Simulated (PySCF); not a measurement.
# C₂H₄Al₂Cl₂: core binding energies at several levels of theory, part 4 of 4

PySCF 2.14.0. Atoms count from 0. The steps go on from the part before.

**8. X-ray photoelectron lines: SCAN, X2C**

The job: settings as JSON, then the geometry in Å.

```
{"job": {"kind": "xps", "basis": "def2-TZVP"}, "charge": 0, "multiplicity": 1}
C      3.095361    -0.362375     0.255216
C      2.040099     0.216033     0.051621
Al     0.399965     1.126357    -0.266586
Cl    -0.718917     0.000557    -1.939333
Al    -2.251811    -0.787582    -0.389091
Cl    -1.137727     0.376442     1.278489
H      4.026168    -0.871527     0.435210
H      0.217497     2.672310    -0.472037
H     -1.993891    -2.327645    -0.174885
H     -3.627578    -0.063959    -0.652419
```

Level: delta-SCF UKS SCAN, def2-TZVP on the ionised atom, pcseg-1 elsewhere, spin-free X2C.

What it wrote:

```text
ground state, core basis on atom 0 (C), 137 functions
  cycle   1  E = -1487.21681500  |g| = 5.05e-01
  cycle   2  E = -1487.16539516  |g| = 6.39e-01
  cycle   3  E = -1487.27819706  |g| = 2.27e-01
  cycle   4  E = -1487.29147657  |g| = 6.58e-02
  cycle   5  E = -1487.29269763  |g| = 9.52e-03
  cycle   6  E = -1487.29272701  |g| = 2.88e-03
  cycle   7  E = -1487.29272788  |g| = 9.27e-04
  cycle   8  E = -1487.29273150  |g| = 1.40e-04
  E(ground) = -1487.36858622 Eh
hole in C 1s of atom 0
  cycle   1  E = -1476.03522819  |g| = 1.46e+00
  cycle   2  E = -1471.32326543  |g| = 2.33e+00
  cycle   3  E = -1473.37262081  |g| = 1.58e+00
  cycle   4  E = -1476.55342321  |g| = 2.47e-01
  cycle   5  E = -1476.47801328  |g| = 4.91e-01
  cycle   6  E = -1476.59237072  |g| = 6.74e-02
  cycle   7  E = -1476.59512045  |g| = 1.78e-02
  cycle   8  E = -1476.59556915  |g| = 1.00e-02
  cycle   9  E = -1476.59586844  |g| = 6.56e-03
  cycle  10  E = -1476.59605519  |g| = 3.05e-03
  cycle  11  E = -1476.59607391  |g| = 1.78e-03
  cycle  12  E = -1476.59607761  |g| = 7.64e-04
  cycle  13  E = -1476.59607831  |g| = 1.93e-04
  E(ion) = -1476.67028265 Eh   <S^2> = 0.8570   hole on atom = 1.000   binding energy = 291.116 eV
ground state, core basis on atom 1 (C), 137 functions
  cycle   1  E = -1487.29394707  |g| = 3.75e-02
  cycle   2  E = -1487.29134210  |g| = 1.05e-01
  cycle   3  E = -1487.29427827  |g| = 7.99e-03
  cycle   4  E = -1487.29429657  |g| = 1.69e-03
  cycle   5  E = -1487.29430010  |g| = 3.76e-04
  E(ground) = -1487.37011296 Eh
hole in C 1s of atom 1
  cycle   1  E = -1476.05891411  |g| = 1.46e+00
  cycle   2  E = -1470.34402367  |g| = 2.38e+00
  cycle   3  E = -1468.65465237  |g| = 1.95e+00
  cycle   4  E = -1476.41032269  |g| = 6.06e-01
  cycle   5  E = -1476.23252115  |g| = 8.90e-01
  cycle   6  E = -1476.61153680  |g| = 6.49e-02
  cycle   7  E = -1476.61480866  |g| = 2.82e-02
  cycle   8  E = -1476.61555091  |g| = 1.56e-02
  cycle   9  E = -1476.61605111  |g| = 9.25e-03
  cycle  10  E = -1476.61634686  |g| = 4.86e-03
  cycle  11  E = -1476.61639834  |g| = 2.78e-03
  cycle  12  E = -1476.61640934  |g| = 1.43e-03
  cycle  13  E = -1476.61641143  |g| = 4.06e-04
  E(ion) = -1476.69058757 Eh   <S^2> = 0.8556   hole on atom = 1.000   binding energy = 290.605 eV
ground state, core basis on atom 2 (Al), 139 functions
  cycle   1  E = -1487.31833018  |g| = 5.68e-02
  cycle   2  E = -1487.31571063  |g| = 1.10e-01
  cycle   3  E = -1487.31872019  |g| = 3.89e-02
  cycle   4  E = -1487.31913203  |g| = 3.07e-03
  cycle   5  E = -1487.31913345  |g| = 7.05e-04
  cycle   6  E = -1487.31913270  |g| = 2.29e-04
  E(ground) = -1487.35801457 Eh
hole in Al 1s of atom 2
  cycle   1  E = -1428.66959607  |g| = 2.90e+00
  cycle   2  E = -1427.12919538  |g| = 2.16e+00
  cycle   3  E = -1425.80222373  |g| = 1.70e+00
  cycle   4  E = -1429.44948034  |g| = 4.86e-01
  cycle   5  E = -1429.51562544  |g| = 3.62e-01
  cycle   6  E = -1429.58219593  |g| = 1.25e-01
  cycle   7  E = -1429.59202961  |g| = 3.37e-02
  cycle   8  E = -1429.59280977  |g| = 1.14e-02
  cycle   9  E = -1429.59290017  |g| = 3.98e-03
  cycle  10  E = -1429.59291028  |g| = 1.09e-03
  cycle  11  E = -1429.59290855  |g| = 1.68e-04
  E(ion) = -1429.63372127 Eh   <S^2> = 0.7517   hole on atom = 1.000   binding energy = 1570.758 eV
hole in Al 2p of atom 2
  cycle   1  E = -1484.02898767  |g| = 1.07e+00
  cycle   2  E = -1483.59537095  |g| = 1.17e+00
  cycle   3  E = -1483.96134664  |g| = 7.64e-01
  cycle   4  E = -1484.28265786  |g| = 2.27e-01
  cycle   5  E = -1484.30655036  |g| = 8.35e-02
  cycle   6  E = -1484.31042498  |g| = 1.63e-02
  cycle   7  E = -1484.31059948  |g| = 3.57e-03
  cycle   8  E = -1484.31060889  |g| = 1.52e-03
  cycle   9  E = -1484.31060919  |g| = 4.51e-04
  E(ion) = -1484.35644387 Eh   <S^2> = 0.7518   hole on atom = 1.004   binding energy = 81.677 eV
  2p3/2 = 81.729 eV   2p1/2 = 82.223 eV
ground state, core basis on atom 3 (Cl), 139 functions
  cycle   1  E = -1487.30340189  |g| = 4.23e-02
  cycle   2  E = -1487.30308953  |g| = 5.09e-02
  cycle   3  E = -1487.30366000  |g| = 2.46e-02
  cycle   4  E = -1487.30379247  |g| = 1.04e-02
  cycle   5  E = -1487.30382303  |g| = 1.10e-03
  cycle   6  E = -1487.30382398  |g| = 2.15e-04
  E(ground) = -1487.36053109 Eh
hole in Cl 1s of atom 3
  cycle   1  E = -1382.05663614  |g| = 3.72e+00
  cycle   2  E = -1381.93250685  |g| = 1.94e+00
  cycle   3  E = -1382.63218663  |g| = 9.14e-01
  cycle   4  E = -1382.99309439  |g| = 5.37e-01
  cycle   5  E = -1383.07795882  |g| = 3.81e-01
  cycle   6  E = -1383.16163170  |g| = 3.40e-02
  cycle   7  E = -1383.16222796  |g| = 1.42e-02
  cycle   8  E = -1383.16235653  |g| = 3.27e-03
  cycle   9  E = -1383.16236124  |g| = 1.28e-03
  cycle  10  E = -1383.16236179  |g| = 4.22e-04
  E(ion) = -1383.23159021 Eh   <S^2> = 0.7517   hole on atom = 1.000   binding energy = 2833.493 eV
hole in Cl 2p of atom 3
  cycle   1  E = -1479.19493446  |g| = 1.63e+00
  cycle   2  E = -1478.95806905  |g| = 1.29e+00
  cycle   3  E = -1479.51081020  |g| = 4.70e-01
  cycle   4  E = -1479.56269962  |g| = 3.99e-01
  cycle   5  E = -1479.64648940  |g| = 1.28e-01
  cycle   6  E = -1479.65578608  |g| = 2.61e-02
  cycle   7  E = -1479.65618857  |g| = 3.89e-03
  cycle   8  E = -1479.65619469  |g| = 1.69e-03
  cycle   9  E = -1479.65619720  |g| = 5.14e-04
  cycle  10  E = -1479.65619761  |g| = 1.63e-04
  E(ion) = -1479.72383046 Eh   <S^2> = 0.7514   hole on atom = 1.001   binding energy = 207.805 eV
  2p3/2 = 207.285 eV   2p1/2 = 208.906 eV
ground state, core basis on atom 4 (Al), 139 functions
  cycle   1  E = -1487.31658720  |g| = 4.94e-02
  cycle   2  E = -1487.31662509  |g| = 4.32e-02
  cycle   3  E = -1487.31700341  |g| = 1.32e-02
  cycle   4  E = -1487.31704077  |g| = 6.63e-03
  cycle   5  E = -1487.31705399  |g| = 9.66e-04
  cycle   6  E = -1487.31705113  |g| = 1.53e-04
  E(ground) = -1487.35582672 Eh
hole in Al 1s of atom 4
  cycle   1  E = -1428.67568636  |g| = 2.89e+00
  cycle   2  E = -1424.17690720  |g| = 2.44e+00
  cycle   3  E = -1410.84595613  |g| = 3.97e+00
  cycle   4  E = -1426.39362964  |g| = 1.49e+00
  cycle   5  E = -1429.47289333  |g| = 3.83e-01
  cycle   6  E = -1429.49242223  |g| = 3.82e-01
  cycle   7  E = -1429.54848937  |g| = 2.61e-01
  cycle   8  E = -1429.58876730  |g| = 7.00e-02
  cycle   9  E = -1429.59233627  |g| = 3.42e-02
  cycle  10  E = -1429.59315058  |g| = 9.83e-03
  cycle  11  E = -1429.59321041  |g| = 2.28e-03
  cycle  12  E = -1429.59321176  |g| = 4.98e-04
  E(ion) = -1429.63352008 Eh   <S^2> = 0.7518   hole on atom = 1.000   binding energy = 1570.704 eV
hole in Al 2p of atom 4
  cycle   1  E = -1484.03458213  |g| = 1.06e+00
  cycle   2  E = -1479.43610987  |g| = 1.87e+00
  cycle   3  E = -1476.98179543  |g| = 2.39e+00
  cycle   4  E = -1484.17829503  |g| = 4.19e-01
  cycle   5  E = -1484.27093655  |g| = 1.99e-01
  cycle   6  E = -1484.29456769  |g| = 1.58e-01
  cycle   7  E = -1484.29829849  |g| = 1.40e-01
  cycle   8  E = -1484.30957478  |g| = 2.58e-02
  cycle   9  E = -1484.30996173  |g| = 4.54e-03
  cycle  10  E = -1484.30997598  |g| = 2.23e-03
  cycle  11  E = -1484.30997900  |g| = 5.34e-04
  cycle  12  E = -1484.30997995  |g| = 1.58e-04
  E(ion) = -1484.35520058 Eh   <S^2> = 0.7521   hole on atom = 1.004   binding energy = 81.651 eV
  2p3/2 = 81.719 eV   2p1/2 = 82.225 eV
```

Wall time 39 s (1 thread of Arm Neoverse V1, shared host); peak memory 0.45 GiB.

The holes in one table. −ε is the ground-state orbital energy:

| hole | stands for | environment | ΔSCF (eV; 2p as the shell's mean) | −ε (eV) | ⟨S²⟩ |
| --- | --- | --- | --- | --- | --- |
| C1s on C0 | C0 | terminal alkyne carbon | 291.12 (doubtful) | 273.9 | 0.857 |
| C1s on C1 | C1 | alkyne carbon | 290.60 (doubtful) | 273.3 | 0.856 |
| Al1s on Al2 | Al2 | aluminium bonded to C, 2 Cl, H, in a 4-membered ring | 1570.76 | 1520.2 | 0.752 |
| Al2p on Al2 | Al2 | aluminium bonded to C, 2 Cl, H, in a 4-membered ring | 81.89 | 72.0 | 0.752 |
| Cl1s on Cl3 | Cl3, Cl5 | chlorine bonded to 2 Al, in a 4-membered ring | 2833.49 | 2765.4 | 0.752 |
| Cl2p on Cl3 | Cl3, Cl5 | chlorine bonded to 2 Al, in a 4-membered ring | 207.83 | 194.7 | 0.751 |
| Al1s on Al4 | Al4 | aluminium bonded to 2 Cl, 2 H, in a 4-membered ring | 1570.70 | 1520.0 | 0.752 |
| Al2p on Al4 | Al4 | aluminium bonded to 2 Cl, 2 H, in a 4-membered ring | 81.89 | 71.8 | 0.752 |

Each hole run stands for the others of its class of like atoms.

Doubtful: the ion did not converge, its hole moved, or its ⟨S²⟩ is well above 0.75.

With the spin-orbit splitting: Al2 2p3/2 81.73, 2p1/2 82.22 eV; Cl3 2p3/2 207.29, 2p1/2 208.91 eV; Al4 2p3/2 81.72, 2p1/2 82.22 eV. The table gives each 2p level as the mean over the whole 2p shell (two parts 2p3/2, one part 2p1/2), which differs a little from the single hole in the log.

**9. X-ray photoelectron lines: SCAN, non-relativistic**

Same as in step 8 but for these lines:

```diff
@@ -1,2 +1,2 @@
-{"job": {"kind": "xps", "basis": "def2-TZVP"}, "charge": 0, "multiplicity": 1}
+{"job": {"kind": "xps", "x2c": false}, "charge": 0, "multiplicity": 1}
 C      3.095361    -0.362375     0.255216
```

Method: delta-SCF UKS SCAN, pcX-2 on the ionised atom, pcseg-1 elsewhere, non-relativistic.

What it wrote:

```text
ground state, core basis on atom 0 (C), 151 functions
  cycle   1  E = -1483.87209261  |g| = 5.07e-01
  cycle   2  E = -1483.82317691  |g| = 6.33e-01
  cycle   3  E = -1483.93253734  |g| = 2.22e-01
  cycle   4  E = -1483.94493438  |g| = 7.22e-02
  cycle   5  E = -1483.94638463  |g| = 9.90e-03
  cycle   6  E = -1483.94641176  |g| = 2.87e-03
  cycle   7  E = -1483.94641426  |g| = 9.08e-04
  cycle   8  E = -1483.94641539  |g| = 1.38e-04
  E(ground) = -1484.02222163 Eh
hole in C 1s of atom 0
  cycle   1  E = -1472.69063582  |g| = 1.50e+00
  cycle   2  E = -1467.90229152  |g| = 2.52e+00
  cycle   3  E = -1472.29754675  |g| = 1.04e+00
  cycle   4  E = -1473.14600631  |g| = 4.96e-01
  cycle   5  E = -1473.16849894  |g| = 4.60e-01
  cycle   6  E = -1473.26646251  |g| = 5.23e-02
  cycle   7  E = -1473.26867450  |g| = 2.06e-02
  cycle   8  E = -1473.26921176  |g| = 9.70e-03
  cycle   9  E = -1473.26945216  |g| = 6.18e-03
  cycle  10  E = -1473.26956815  |g| = 3.69e-03
  cycle  11  E = -1473.26960024  |g| = 1.89e-03
  cycle  12  E = -1473.26960618  |g| = 7.38e-04
  cycle  13  E = -1473.26960450  |g| = 2.42e-04
  E(ion) = -1473.34397424 Eh   <S^2> = 0.8663   hole on atom = 1.000   binding energy = 290.570 eV
ground state, core basis on atom 1 (C), 151 functions
  cycle   1  E = -1483.94717261  |g| = 5.20e-02
  cycle   2  E = -1483.94483757  |g| = 9.95e-02
  cycle   3  E = -1483.94725503  |g| = 2.87e-02
  cycle   4  E = -1483.94748276  |g| = 4.55e-03
  cycle   5  E = -1483.94749319  |g| = 6.20e-04
  cycle   6  E = -1483.94749147  |g| = 1.15e-04
  E(ground) = -1484.02331009 Eh
hole in C 1s of atom 1
  cycle   1  E = -1472.71494491  |g| = 1.50e+00
  cycle   2  E = -1466.92412329  |g| = 2.56e+00
  cycle   3  E = -1466.58963870  |g| = 2.29e+00
  cycle   4  E = -1473.06496250  |g| = 6.02e-01
  cycle   5  E = -1472.86225208  |g| = 9.45e-01
  cycle   6  E = -1473.28671196  |g| = 7.00e-02
  cycle   7  E = -1473.28949885  |g| = 3.17e-02
  cycle   8  E = -1473.29037359  |g| = 1.33e-02
  cycle   9  E = -1473.29077057  |g| = 8.66e-03
  cycle  10  E = -1473.29101612  |g| = 5.70e-03
  cycle  11  E = -1473.29108395  |g| = 2.50e-03
  cycle  12  E = -1473.29108943  |g| = 7.45e-04
  cycle  13  E = -1473.29109158  |g| = 2.76e-04
  E(ion) = -1473.36535376 Eh   <S^2> = 0.8640   hole on atom = 1.000   binding energy = 290.018 eV
ground state, core basis on atom 2 (Al), 162 functions
  cycle   1  E = -1483.97697322  |g| = 4.07e-02
  cycle   2  E = -1483.97540794  |g| = 8.20e-02
  cycle   3  E = -1483.97714287  |g| = 2.36e-02
  cycle   4  E = -1483.97728760  |g| = 5.05e-03
  cycle   5  E = -1483.97729158  |g| = 6.79e-04
  cycle   6  E = -1483.97729202  |g| = 1.29e-04
  E(ground) = -1484.01698000 Eh
hole in Al 1s of atom 2
  cycle   1  E = -1425.46205652  |g| = 3.95e+00
  cycle   2  E = -1423.91675910  |g| = 2.43e+00
  cycle   3  E = -1421.82306573  |g| = 1.92e+00
  cycle   4  E = -1426.24814781  |g| = 6.13e-01
  cycle   5  E = -1426.31194781  |g| = 5.18e-01
  cycle   6  E = -1426.45880781  |g| = 1.19e-01
  cycle   7  E = -1426.46709436  |g| = 3.81e-02
  cycle   8  E = -1426.46801223  |g| = 1.38e-02
  cycle   9  E = -1426.46814534  |g| = 3.55e-03
  cycle  10  E = -1426.46815136  |g| = 1.28e-03
  cycle  11  E = -1426.46815357  |g| = 2.54e-04
  E(ion) = -1426.50842482 Eh   <S^2> = 0.7519   hole on atom = 1.000   binding energy = 1564.887 eV
hole in Al 2p of atom 2
  cycle   1  E = -1480.68713268  |g| = 1.08e+00
  cycle   2  E = -1480.25453790  |g| = 1.23e+00
  cycle   3  E = -1480.65647763  |g| = 7.35e-01
  cycle   4  E = -1480.94592442  |g| = 2.35e-01
  cycle   5  E = -1480.97008431  |g| = 9.35e-02
  cycle   6  E = -1480.97483172  |g| = 1.86e-02
  cycle   7  E = -1480.97504074  |g| = 5.46e-03
  cycle   8  E = -1480.97505919  |g| = 2.16e-03
  cycle   9  E = -1480.97506377  |g| = 5.29e-04
  cycle  10  E = -1480.97506463  |g| = 2.45e-04
  E(ion) = -1481.02128130 Eh   <S^2> = 0.7522   hole on atom = 1.004   binding energy = 81.517 eV
  2p3/2 = 81.570 eV   2p1/2 = 82.064 eV
ground state, core basis on atom 3 (Cl), 162 functions
  cycle   1  E = -1483.96921356  |g| = 4.61e-02
  cycle   2  E = -1483.96913361  |g| = 4.03e-02
  cycle   3  E = -1483.96936965  |g| = 1.68e-02
  cycle   4  E = -1483.96939996  |g| = 1.26e-02
  cycle   5  E = -1483.96944439  |g| = 1.51e-03
  cycle   6  E = -1483.96944724  |g| = 4.21e-04
  E(ground) = -1484.02547085 Eh
hole in Cl 1s of atom 3
  cycle   1  E = -1379.11371166  |g| = 5.42e+00
  cycle   2  E = -1379.36527712  |g| = 2.22e+00
  cycle   3  E = -1379.84711251  |g| = 9.55e-01
  cycle   4  E = -1380.10504798  |g| = 6.32e-01
  cycle   5  E = -1380.27874008  |g| = 3.57e-01
  cycle   6  E = -1380.35052261  |g| = 4.00e-02
  cycle   7  E = -1380.35112598  |g| = 2.26e-02
  cycle   8  E = -1380.35144763  |g| = 4.01e-03
  cycle   9  E = -1380.35145616  |g| = 1.05e-03
  cycle  10  E = -1380.35145757  |g| = 3.48e-04
  E(ion) = -1380.41833380 Eh   <S^2> = 0.7520   hole on atom = 1.000   binding energy = 2819.294 eV
hole in Cl 2p of atom 3
  cycle   1  E = -1475.87355228  |g| = 1.71e+00
  cycle   2  E = -1475.77334823  |g| = 1.31e+00
  cycle   3  E = -1476.22916562  |g| = 4.24e-01
  cycle   4  E = -1476.25299113  |g| = 3.88e-01
  cycle   5  E = -1476.33554015  |g| = 1.04e-01
  cycle   6  E = -1476.34159094  |g| = 2.36e-02
  cycle   7  E = -1476.34191426  |g| = 4.38e-03
  cycle   8  E = -1476.34192339  |g| = 1.36e-03
  cycle   9  E = -1476.34192481  |g| = 4.05e-04
  E(ion) = -1476.40945082 Eh   <S^2> = 0.7516   hole on atom = 1.001   binding energy = 207.242 eV
  2p3/2 = 206.724 eV   2p1/2 = 208.349 eV
ground state, core basis on atom 4 (Al), 162 functions
  cycle   1  E = -1483.97494417  |g| = 4.05e-02
  cycle   2  E = -1483.97494200  |g| = 3.29e-02
  cycle   3  E = -1483.97520461  |g| = 9.19e-03
  cycle   4  E = -1483.97520199  |g| = 1.05e-02
  cycle   5  E = -1483.97523454  |g| = 1.79e-03
  cycle   6  E = -1483.97523319  |g| = 1.68e-04
  E(ground) = -1484.01481065 Eh
hole in Al 1s of atom 4
  cycle   1  E = -1425.46785870  |g| = 3.95e+00
  cycle   2  E = -1420.95326724  |g| = 2.71e+00
  cycle   3  E = -1397.68797193  |g| = 5.35e+00
  cycle   4  E = -1417.57345530  |g| = 2.49e+00
  cycle   5  E = -1426.27236817  |g| = 5.21e-01
  cycle   6  E = -1426.38084856  |g| = 3.36e-01
  cycle   7  E = -1426.43807848  |g| = 2.21e-01
  cycle   8  E = -1426.45785223  |g| = 1.45e-01
  cycle   9  E = -1426.46933939  |g| = 3.17e-02
  cycle  10  E = -1426.46997730  |g| = 6.61e-03
  cycle  11  E = -1426.46999713  |g| = 3.28e-03
  cycle  12  E = -1426.47000465  |g| = 6.30e-04
  cycle  13  E = -1426.47000567  |g| = 1.88e-04
  E(ion) = -1426.50987892 Eh   <S^2> = 0.7520   hole on atom = 1.000   binding energy = 1564.789 eV
hole in Al 2p of atom 4
  cycle   1  E = -1480.69255534  |g| = 1.08e+00
  cycle   2  E = -1476.09936915  |g| = 1.93e+00
  cycle   3  E = -1474.16490199  |g| = 2.37e+00
  cycle   4  E = -1480.85049262  |g| = 4.15e-01
  cycle   5  E = -1480.93903294  |g| = 2.02e-01
  cycle   6  E = -1480.95281147  |g| = 1.93e-01
  cycle   7  E = -1480.96548188  |g| = 1.27e-01
  cycle   8  E = -1480.97486633  |g| = 2.72e-02
  cycle   9  E = -1480.97531429  |g| = 5.55e-03
  cycle  10  E = -1480.97533899  |g| = 2.11e-03
  cycle  11  E = -1480.97534068  |g| = 4.84e-04
  E(ion) = -1481.02098123 Eh   <S^2> = 0.7525   hole on atom = 1.004   binding energy = 81.466 eV
  2p3/2 = 81.534 eV   2p1/2 = 82.039 eV
```

Run time: 41 s. Hardware: 1 thread of Arm Neoverse V1, shared host; peak memory 0.6 GiB.

Binding energies by hole, beside the orbital energy of the ground state; the difference holds orbital relaxation and, for a density functional, its self-interaction error:

| hole | stands for | environment | ΔSCF (eV; 2p as the shell's mean) | −ε (eV) | ⟨S²⟩ |
| --- | --- | --- | --- | --- | --- |
| C1s on C0 | C0 | terminal alkyne carbon | 290.57 (doubtful) | 273.9 | 0.866 |
| C1s on C1 | C1 | alkyne carbon | 290.02 (doubtful) | 273.3 | 0.864 |
| Al1s on Al2 | Al2 | aluminium bonded to C, 2 Cl, H, in a 4-membered ring | 1564.89 | 1516.5 | 0.752 |
| Al2p on Al2 | Al2 | aluminium bonded to C, 2 Cl, H, in a 4-membered ring | 81.73 | 72.1 | 0.752 |
| Cl1s on Cl3 | Cl3, Cl5 | chlorine bonded to 2 Al, in a 4-membered ring | 2819.29 | 2754.6 | 0.752 |
| Cl2p on Cl3 | Cl3, Cl5 | chlorine bonded to 2 Al, in a 4-membered ring | 207.27 | 194.4 | 0.752 |
| Al1s on Al4 | Al4 | aluminium bonded to 2 Cl, 2 H, in a 4-membered ring | 1564.79 | 1516.3 | 0.752 |
| Al2p on Al4 | Al4 | aluminium bonded to 2 Cl, 2 H, in a 4-membered ring | 81.70 | 71.9 | 0.752 |

Each hole run stands for the others of its class of like atoms.

Doubtful: the ion did not converge, its hole moved, or its ⟨S²⟩ is well above 0.75.

With the spin-orbit splitting: Al2 2p3/2 81.57, 2p1/2 82.06 eV; Cl3 2p3/2 206.72, 2p1/2 208.35 eV; Al4 2p3/2 81.53, 2p1/2 82.04 eV. The table gives each 2p level as the mean over the whole 2p shell (two parts 2p3/2, one part 2p1/2), which differs a little from the single hole in the log.

**10. Results**

What follows sums up all 4 parts.

| quantity | value |
| --- | --- |
| Al1s binding energies, SCAN/pcX-2 | Al2 1568.04, Al4 1567.94 eV |
| Al2p binding energies, SCAN/pcX-2 | Al2 81.69, Al4 81.65 eV |
| Cl1s binding energies, SCAN/pcX-2 | Cl3 2829.33 eV |
| Cl2p binding energies, SCAN/pcX-2 | Cl3 207.25 eV |
| C1s binding energies, B3LYP/pcX-2 | C0 290.79, C1 290.25 eV |
| Al1s binding energies, B3LYP/pcX-2 | Al2 1566.91, Al4 1566.82 eV |
| Al2p binding energies, B3LYP/pcX-2 | Al2 81.58, Al4 81.54 eV |
| Cl1s binding energies, B3LYP/pcX-2 | Cl3 2826.84 eV |
| Cl2p binding energies, B3LYP/pcX-2 | Cl3 206.89 eV |
| C1s binding energies, PBE0/pcX-2 | C0 290.26, C1 289.73 eV |
| Al1s binding energies, PBE0/pcX-2 | Al2 1566.08, Al4 1565.97 eV |
| Al2p binding energies, PBE0/pcX-2 | Al2 81.28, Al4 81.22 eV |
| Cl1s binding energies, PBE0/pcX-2 | Cl3 2826.26 eV |
| Cl2p binding energies, PBE0/pcX-2 | Cl3 206.74 eV |
| C1s binding energies, PBE/pcX-2 | C0 289.83, C1 289.35 eV |
| Al1s binding energies, PBE/pcX-2 | Al2 1564.98, Al4 1564.91 eV |
| Al2p binding energies, PBE/pcX-2 | Al2 80.93, Al4 80.92 eV |
| Cl1s binding energies, PBE/pcX-2 | Cl3 2824.73 eV |
| Cl2p binding energies, PBE/pcX-2 | Cl3 206.24 eV |
| Al1s binding energies, HF/pcX-2 | Al2 1568.84, Al4 1568.66 eV |
| Al2p binding energies, HF/pcX-2 | Al2 81.01, Al4 80.89 eV |
| Cl1s binding energies, HF/pcX-2 | Cl3 2830.42 eV |
| Cl2p binding energies, HF/pcX-2 | Cl3 206.90 eV |
| Al1s binding energies, SCAN/pcX-1 | Al2 1568.13, Al4 1568.00 eV |
| Al2p binding energies, SCAN/pcX-1 | Al2 81.88, Al4 81.81 eV |
| Cl1s binding energies, SCAN/pcX-1 | Cl3 2829.37 eV |
| Cl2p binding energies, SCAN/pcX-1 | Cl3 207.36 eV |
| Al1s binding energies, SCAN/def2-TZVP | Al2 1570.76, Al4 1570.70 eV |
| Al2p binding energies, SCAN/def2-TZVP | Al2 81.89, Al4 81.89 eV |
| Cl1s binding energies, SCAN/def2-TZVP | Cl3 2833.49 eV |
| Cl2p binding energies, SCAN/def2-TZVP | Cl3 207.83 eV |
| Al1s binding energies, SCAN/pcX-2, non-relativistic | Al2 1564.89, Al4 1564.79 eV |
| Al2p binding energies, SCAN/pcX-2, non-relativistic | Al2 81.73, Al4 81.70 eV |
| Cl1s binding energies, SCAN/pcX-2, non-relativistic | Cl3 2819.29 eV |
| Cl2p binding energies, SCAN/pcX-2, non-relativistic | Cl3 207.27 eV |

What this shows: At B3LYP/pcX-2: The Al1s levels kept as sound span 0.10 eV, from Al4 (aluminium bonded to 2 Cl, 2 H, in a 4-membered ring) up to Al2 (aluminium bonded to C, 2 Cl, H, in a 4-membered ring). At B3LYP/pcX-2: the Al2p levels computed lie within 0.04 eV of one another, too close to rank. At PBE0/pcX-2: The C1s levels kept as sound span 0.52 eV, from C1 (alkyne carbon) up to C0 (terminal alkyne carbon). At PBE0/pcX-2: the Al2p levels computed lie within 0.05 eV of one another, too close to rank. At HF/pcX-2: The Al1s levels kept as sound span 0.18 eV, from Al4 (aluminium bonded to 2 Cl, 2 H, in a 4-membered ring) up to Al2 (aluminium bonded to C, 2 Cl, H, in a 4-membered ring). At SCAN/def2-TZVP: the Al1s levels computed lie within 0.05 eV of one another, too close to rank. At SCAN/pcX-2, non-relativistic: Al2 (aluminium bonded to C, 2 Cl, H, in a 4-membered ring) binds its Al1s electron 0.10 eV more tightly than Al4 (aluminium bonded to 2 Cl, 2 H, in a 4-membered ring). At SCAN/pcX-2, non-relativistic: the Al2p levels computed lie within 0.03 eV of one another, too close to rank.
